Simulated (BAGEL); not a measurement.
# Si2H5SF (SMILES F[SiH2]S[SiH3]): B3LYP/6-31G(d) (density fitting with qzvpp-jkfit, spherical functions)

Aim: the energy change on altering one bond length of Si2H5SF at B3LYP/6-31G* (density fitting with qzvpp-jkfit, spherical functions), from 2 runs. 

The results are computed with BAGEL 1.2.2.

3 further runs of the same task are left out: 1 that didn't finish, 2 set aside as unsound or not needed. Runs told in other sessions of the task aren't counted.

**1. Starting point**

The species is Si2H5SF (9 atoms), meant as a singlet with charge 0. SMILES: `F[SiH2]S[SiH3]`. Geometry: relaxed at PBE0-D4/def2-TZVP. This is one conformer, not always the lowest.

Bond lengths: F1–Si2 1.594 Å, Si2–S3 2.123 Å, S3–Si4 2.141 Å, Si2–H5 1.481 Å, Si2–H6 1.481 Å, Si4–H7 1.485 Å, Si4–H8 1.485 Å, Si4–H9 1.481 Å. Some angles: F1–Si2–S3 106.6°, Si2–S3–Si4 97.4°, F1–Si2–H5 108.3°, F1–Si2–H6 108.3°, S3–Si2–H5 111.3°, S3–Si2–H6 111.3°, S3–Si4–H7 110.9°, S3–Si4–H8 110.9°, S3–Si4–H9 105.5°, H5–Si2–H6 110.9°.

**2. The energy at B3LYP/6-31G(d) (density fitting with qzvpp-jkfit, spherical functions)**

File input.json:

```json
{ "bagel": [

{
  "title": "molecule",
  "basis": "6-31gs.json",
  "df_basis": "qzvpp-jkfit",
  "angstrom": true,
  "geometry": [
    { "atom": "F", "xyz": [      -1.923200,       2.383400,       0.314600 ] },
    { "atom": "Si", "xyz": [      -0.638900,       1.443100,       0.227100 ] },
    { "atom": "S", "xyz": [      -1.346200,      -0.510100,      -0.209900 ] },
    { "atom": "Si", "xyz": [       0.556000,      -1.492900,      -0.229500 ] },
    { "atom": "H", "xyz": [       0.237200,       1.952600,      -0.853000 ] },
    { "atom": "H", "xyz": [       0.057400,       1.482200,       1.533800 ] },
    { "atom": "H", "xyz": [       1.232200,      -1.364200,       1.086200 ] },
    { "atom": "H", "xyz": [       1.437100,      -0.921900,      -1.279500 ] },
    { "atom": "H", "xyz": [       0.262700,      -2.914700,      -0.521000 ] }
  ]
},

{
  "title": "ks",
  "xc_func": "b3lyp"
},

{
  "title": "print",
  "file": "orbitals.molden",
  "orbitals": true
}

]}
```

The basis set 6-31G* is read from a file made from the Basis Set Exchange's data (not shown).

Command:

```console
BAGEL_NUM_THREADS=1 BAGEL input.json > input.out
```

Output:

```text
* using 1 threads per process

  ===============================================================
  ===============================================================

  *** Geometry ***

  { "atom" : "F", "xyz" : [     -3.634321,      4.503973,      0.594508 ] },
  { "atom" : "Si", "xyz" : [     -1.207346,      2.727064,      0.429157 ] },
  { "atom" : "S", "xyz" : [     -2.543949,     -0.963949,     -0.396654 ] },
  { "atom" : "Si", "xyz" : [      1.050688,     -2.821172,     -0.433692 ] },
  { "atom" : "H", "xyz" : [      0.448243,      3.689879,     -1.611936 ] },
  { "atom" : "H", "xyz" : [      0.108470,      2.800952,      2.898462 ] },
  { "atom" : "H", "xyz" : [      2.328521,     -2.577964,      2.052621 ] },
  { "atom" : "H", "xyz" : [      2.715725,     -1.742139,     -2.417905 ] },
  { "atom" : "H", "xyz" : [      0.496431,     -5.507985,     -0.984547 ] },

  Number of auxiliary basis functions:      551

  Since a DF basis is specified, we compute 2- and 3-index integrals:
    o Being stored without compression. Storage requirement is 0.027 GB

  Number of basis functions:       78
  Number of electrons      :       58

    * METHOD: MOLECULE                             0.33

  *** Kohn-Sham DFT ***

    * Removing 15769 points whose weight is below 1.00e-10
    * Grid points: 118385

  === Nuclear Repulsion ===
   282.7759411714

       - DIIS with orbital gradients will be used.

  === KS iteration (b3lyp / 6-31gs.json) ===
      0      -1045.21620232          0.12609319           0.47
      1      -1023.23169504          0.10660140           0.43
      2       -897.20748419          0.32124257           0.42
      3      -1047.84466570          0.14386219           0.42
      4      -1062.58020052          0.10571166           0.42
      5      -1067.60109319          0.09770708           0.42
      6      -1069.42986481          0.09484291           0.43
      7       -997.49099169          0.13329725           0.43
      8      -1068.25468736          0.07754361           0.41
      9      -1079.49084866          0.02937204           0.42
     10      -1079.91511089          0.01750465           0.43
     11      -1080.10232417          0.00496148           0.44
     12      -1080.11409711          0.00145104           0.43
     13      -1080.11457376          0.00090037           0.42
     14      -1080.11520540          0.00012419           0.42
     15      -1080.11521655          0.00001293           0.42
     16      -1080.11521664          0.00000575           0.41
     17      -1080.11521666          0.00000149           0.43
     18      -1080.11521666          0.00000020           0.46
     19      -1080.11521666          0.00000008           0.43
     20      -1080.11521666          0.00000004           0.42
     21      -1080.11521666          0.00000001           0.42
    * SCF iteration converged.

    * Permanent dipole moment:
           (   -0.887306,     0.200202,    -0.034420) a.u.

    * METHOD: KS                                   9.97

    * METHOD: PRINT                                0.02

  ===============================================================
```

Run time: 11 s. Hardware: 1 thread of Arm Neoverse V1, shared host; peak memory 0.48 GiB.

**3. The distorted shape**

File dft.json:

```json
{ "bagel": [

{
  "title": "molecule",
  "basis": "6-31gs.json",
  "df_basis": "qzvpp-jkfit",
  "angstrom": true,
  "geometry": [
    { "atom": "F", "xyz": [   -2.464165,    2.280439,   -0.737970 ] },
    { "atom": "Si", "xyz": [   -1.179865,    1.340139,   -0.825470 ] },
    { "atom": "S", "xyz": [   -1.887165,   -0.613061,   -1.262470 ] },
    { "atom": "Si", "xyz": [    0.015035,   -1.595861,   -1.282070 ] },
    { "atom": "H", "xyz": [   -0.303765,    1.849639,   -1.905570 ] },
    { "atom": "H", "xyz": [   -0.483565,    1.379239,    0.481230 ] },
    { "atom": "H", "xyz": [    1.232200,   -1.364200,    1.086200 ] },
    { "atom": "H", "xyz": [    0.896135,   -1.024861,   -2.332070 ] },
    { "atom": "H", "xyz": [   -0.278265,   -3.017661,   -1.573570 ] }
  ]
},
{ "title": "ks", "xc_func": "b3lyp" },
{ "title": "print", "file": "orbitals.molden", "orbitals": true }

]}
```

The basis set 6-31G* is read from a file made from the Basis Set Exchange's data (not shown).

Command:

```console
BAGEL_NUM_THREADS=1 BAGEL dft.json > dft.out
```

Output:

```text
* using 1 threads per process

  ===============================================================
  ===============================================================

  *** Geometry ***

  { "atom" : "F", "xyz" : [     -4.656597,      4.309405,     -1.394561 ] },
  { "atom" : "Si", "xyz" : [     -2.229622,      2.532496,     -1.559912 ] },
  { "atom" : "S", "xyz" : [     -3.566225,     -1.158517,     -2.385723 ] },
  { "atom" : "Si", "xyz" : [      0.028412,     -3.015740,     -2.422761 ] },
  { "atom" : "H", "xyz" : [     -0.574033,      3.495311,     -3.601005 ] },
  { "atom" : "H", "xyz" : [     -0.913805,      2.606384,      0.909393 ] },
  { "atom" : "H", "xyz" : [      2.328521,     -2.577964,      2.052621 ] },
  { "atom" : "H", "xyz" : [      1.693450,     -1.936707,     -4.406974 ] },
  { "atom" : "H", "xyz" : [     -0.525845,     -5.702553,     -2.973616 ] },

  Number of auxiliary basis functions:      551

  Since a DF basis is specified, we compute 2- and 3-index integrals:
    o Being stored without compression. Storage requirement is 0.027 GB

  Number of basis functions:       78
  Number of electrons      :       58

    * METHOD: MOLECULE                             0.32

  *** Kohn-Sham DFT ***

    * Removing 15019 points whose weight is below 1.00e-10
    * Grid points: 119135

  === Nuclear Repulsion ===
   279.3001720570

       - DIIS with orbital gradients will be used.

  === KS iteration (b3lyp / 6-31gs.json) ===
      0      -1045.35947235          0.12695201           0.45
      1      -1024.91002150          0.10428346           0.41
      2       -905.99879320          0.20318959           0.40
      3      -1054.86687228          0.14714491           0.42
      4      -1068.20594501          0.09056242           0.40
      5      -1074.50732817          0.07344883           0.40
      6      -1076.91937102          0.05428239           0.41
      7      -1052.94604686          0.14213887           0.41
      8      -1079.30000940          0.02532085           0.41
      9      -1079.41756604          0.02333877           0.41
     10      -1079.98901525          0.00288239           0.41
     11      -1079.98999757          0.00301514           0.41
     12      -1079.99844220          0.00084839           0.41
     13      -1079.99912032          0.00017020           0.40
     14      -1079.99914049          0.00004897           0.41
     15      -1079.99914190          0.00001166           0.41
     16      -1079.99914199          0.00000616           0.41
     17      -1079.99914202          0.00000116           0.41
     18      -1079.99914201          0.00000185           0.40
     19      -1079.99914202          0.00000057           0.39
     20      -1079.99914202          0.00000015           0.40
     21      -1079.99914202          0.00000003           0.40
     22      -1079.99914202          0.00000002           0.40
     23      -1079.99914202          0.00000001           0.41
    * SCF iteration converged.

    * Permanent dipole moment:
           (   -0.428139,     0.093611,     0.554960) a.u.

    * METHOD: KS                                  10.38

    * METHOD: PRINT                                0.02

  ===============================================================
```

Wall time 11 s (1 thread of Arm Neoverse V1, shared host); peak memory 0.48 GiB.

**4. What came out**

At B3LYP/6-31G* (density fitting with qzvpp-jkfit, spherical functions):

```
                                                          quantity           value
                                         first shape: total energy  -1080.11522 Eh
                                        first shape: dipole moment          2.31 D
                                          first shape: HOMO energy        -7.35 eV
                                          first shape: LUMO energy        -0.43 eV
                                        first shape: HOMO–LUMO gap         6.92 eV
                                     distorted shape: total energy  -1079.99914 Eh
                                    distorted shape: dipole moment          1.80 D
                                      distorted shape: HOMO energy        -6.91 eV
                                      distorted shape: LUMO energy        -3.02 eV
                                    distorted shape: HOMO–LUMO gap         3.89 eV
energy change with the Si4–H7 bond stretched from 1.485 to 2.673 Å        3.159 eV
```

In words: One bond (distorted shape) is far stretched, which a spin-restricted single reference describes badly; a broken-symmetry solution may lie lower. With the Si4–H7 bond stretched from 1.485 to 2.673 Å the energy rises by 3.16 eV (305 kJ/mol). The first shape isn't relaxed at this level, so the change isn't measured from a minimum. A restricted reference can't describe the breaking bond well at this length.
